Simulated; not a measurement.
# AlSnH₅S: geometry optimisation

Aim: relax AlSnH₅S at this level.

Computed with an electronic-structure code. Level: RKS r2SCAN-D4/def2-TZVP.

## Step 1: The system as given

8 atoms, charge 0, spin multiplicity 1.

Atoms are counted from 1 here; the program's logs count them from 0.

Bond lengths: Al1–S2 2.192 Å, Al1–H4 1.601 Å, Al1–H5 1.595 Å, S2–Sn3 2.461 Å, Sn3–H6 1.726 Å, Sn3–H7 1.725 Å, Sn3–H8 1.727 Å. Angles: S2–Al1–H4 119.8°, S2–Al1–H5 116.3°, H4–Al1–H5 123.8°, Al1–S2–Sn3 100.2°, S2–Sn3–H6 109.2°, S2–Sn3–H7 104.8°, S2–Sn3–H8 108.7°, H6–Sn3–H7 111.6°, H6–Sn3–H8 111.1°, H7–Sn3–H8 111.1°.

As a file:

```mol
AlH5SSn
  3D, bonds by distance, orders not assigned

  8  7  0  0  0  0  0  0  0  0999 V2000
   -1.0183    1.1219   -1.3106 Al  0  0
   -1.1237    0.7046    0.8387 S   0  0
    0.7616   -0.8598    1.0727 Sn  0  0
    0.0812    0.3859   -2.2114 H   0  0
   -2.0761    2.1707   -1.8802 H   0  0
    0.7118   -2.0056   -0.2172 H   0  0
    0.5207   -1.6159    2.6040 H   0  0
    2.2351    0.0411    1.0481 H   0  0
  1  2  8  0
  1  4  8  0
  1  5  8  0
  2  3  8  0
  3  6  8  0
  3  7  8  0
  3  8  8  0
M  END
```

## Step 2: Relaxation

input.yaml reads:

```yaml
crystal:
  periodic: [false, false, false]
  atoms:
    - { symbol: Al, position_ang: [-1.018297, 1.121885, -1.310599] }
    - { symbol: S, position_ang: [-1.123727, 0.704616, 0.838698] }
    - { symbol: Sn, position_ang: [0.761551, -0.859789, 1.072655] }
    - { symbol: H, position_ang: [0.081217, 0.385902, -2.211368] }
    - { symbol: H, position_ang: [-2.076108, 2.170743, -1.88022] }
    - { symbol: H, position_ang: [0.711835, -2.005635, -0.21725] }
    - { symbol: H, position_ang: [0.520687, -1.61591, 2.604001] }
    - { symbol: H, position_ang: [2.235142, 0.041089, 1.048084] }
basis:
  gaussian: { orbitals: def2-TZVP }
hamiltonian:
  xc: r2scan
  dispersion: d4
output:
  forces: true
relax:
  f_tol: 0.003
  max_steps: 120
```

Run with:

```console
$ dft run input.yaml --threads 1 --pin off --max-ram 2560MiB --backend cpu --events-out ev --progress --plain --runs-dir out
```

Standard output, shortened:

```text
Warning: RAYON_NUM_THREADS=1 ignored (pool sized by the plan → 1); use --threads N
[...]
Functional definition: r2SCAN
[...]
1128 factors; their error is unknown
[...]
mean field -23347.36629594 eV, -857.9998859625 hartree, gradient 1.8e-5 eV, S^2 0.000000; 0 other end points of the search recorded, 0 dependent functions left out
[...]
reference -23347.36631295 eV, -857.9998865876 hartree; 28, 28 occupied and 126, 126 virtual orbitals, 1128 factors
relax step   1: F+E_penalty+E_count = -23347.40957843 eV  Δ(F+E_penalty+E_count) = +0.000e0 eV  max|allowed force component| = 3.882e-1 eV/Å  Δτ_max = 0.0000 Å  (28 SCF iters, accepted)
[...]
relax step   4: F+E_penalty+E_count = -23347.43870220 eV  Δ(F+E_penalty+E_count) = -5.565e-4 eV  max|allowed force component| = 5.294e-2 eV/Å  Δτ_max = 0.0595 Å  (30 SCF iters, accepted)
[...]
relax step   7: F+E_penalty+E_count = -23347.44191957 eV  Δ(F+E_penalty+E_count) = -8.272e-4 eV  max|allowed force component| = 3.369e-2 eV/Å  Δτ_max = 0.0398 Å  (30 SCF iters, accepted)
[...]
relax step  10: F+E_penalty+E_count = -23347.44275872 eV  Δ(F+E_penalty+E_count) = -1.870e-4 eV  max|allowed force component| = 2.253e-2 eV/Å  Δτ_max = 0.0500 Å  (30 SCF iters, accepted)
[...]
relax step  13: F+E_penalty+E_count = -23347.44286133 eV  Δ(F+E_penalty+E_count) = -4.357e-6 eV  max|allowed force component| = 7.945e-4 eV/Å  Δτ_max = 0.0035 Å  (24 SCF iters, accepted)
[...]
relax step  14: F+E_penalty+E_count = -23347.44286485 eV  Δ(F+E_penalty+E_count) = -3.515e-6 eV  max|allowed force component| = 7.848e-4 eV/Å  Δτ_max = 0.0060 Å  (26 SCF iters, accepted)
1128 factors; their error is unknown
mean field -23347.39915926 eV, -858.0010936673 hartree, gradient 8.3e-6 eV, S^2 0.000000; 1 other end points of the search recorded, 0 dependent functions left out
[...]
reference -23347.39917611 eV, -858.0010942866 hartree; 28, 28 occupied and 126, 126 virtual orbitals, 1128 factors
Total energy: -23347.44288170 eV, -858.0027004372 hartree
Atom 0 at    -0.969107     1.151613    -1.260197 Å, force     0.000250    -0.000485    -0.000430 eV/Å
Atom 1 at    -1.236660     0.535919     0.804943 Å, force     0.000348    -0.000109     0.000149 eV/Å
Atom 2 at     0.705520    -0.886689     1.033773 Å, force    -0.000785     0.000402    -0.000049 eV/Å
Atom 3 at     0.282925     0.600993    -2.060899 Å, force    -0.000221     0.000438     0.000150 eV/Å
Atom 4 at    -2.038828     2.129074    -1.886070 Å, force    -0.000059     0.000065     0.000118 eV/Å
Atom 5 at     0.598663    -2.161967    -0.091574 Å, force     0.000226    -0.000045     0.000276 eV/Å
Atom 6 at     0.639182    -1.467088     2.633297 Å, force     0.000044    -0.000051    -0.000169 eV/Å
Atom 7 at     2.110605     0.041048     0.770728 Å, force     0.000196    -0.000215    -0.000044 eV/Å
Dipole moment:     0.243394    -0.150402    -0.043400 e Å
```

Wall time 2.4 min (1 thread of Arm Neoverse V2, shared host); peak memory 0.2 GiB.

The steps of the relaxation:

| step | energy from step 1 (eV) | largest force component (eV/Å) |
| --- | --- | --- |
| 1 | 0.0000 | 0.3882 |
| 2 | -0.0210 | 0.1940 |
| 3 | -0.0286 | 0.0240 |
| 4 | -0.0291 | 0.0529 |
| 5 | -0.0311 | 0.0260 |
| 6 | -0.0315 | 0.0853 |
| 7 | -0.0323 | 0.0337 |
| 8 | -0.0324 | 0.0382 |
| 9 | -0.0330 | 0.0058 |
| 10 | -0.0332 | 0.0225 |
| 11 | -0.0332 | 0.0190 |
| 12 | -0.0333 | 0.0041 |
| 13 | -0.0333 | 0.0008 |
| 14 | -0.0333 | 0.0008 |

Bond lengths before and after, largest changes first:

| bond | before (Å) | after (Å) | change (Å) |
| --- | --- | --- | --- |
| S2–Sn3 | 2.461 | 2.418 | -0.043 |
| Sn3–H8 | 1.727 | 1.704 | -0.023 |
| Sn3–H6 | 1.726 | 1.704 | -0.022 |
| Sn3–H7 | 1.725 | 1.703 | -0.022 |
| Al1–S2 | 2.192 | 2.172 | -0.020 |
| Al1–H5 | 1.595 | 1.578 | -0.016 |
| Al1–H4 | 1.601 | 1.585 | -0.016 |

## Step 3: Outcome

| quantity | value |
| --- | --- |
| energy gained | 0.0333 eV |
| root mean square move | 0.209 Å |
| dipole moment | 1.39 D |

What this shows: Bond lengths: Al1–S2 2.172 Å, Al1–H4 1.585 Å, Al1–H5 1.578 Å, S2–Sn3 2.418 Å, Sn3–H6 1.704 Å, Sn3–H7 1.703 Å, Sn3–H8 1.704 Å. Angles: S2–Al1–H4 118.6°, S2–Al1–H5 118.0°, H4–Al1–H5 123.4°, Al1–S2–Sn3 99.1°, S2–Sn3–H6 109.1°, S2–Sn3–H7 105.0°, S2–Sn3–H8 109.1°, H6–Sn3–H7 111.3°, H6–Sn3–H8 110.9°, H7–Sn3–H8 111.3°. No frequencies were computed here.
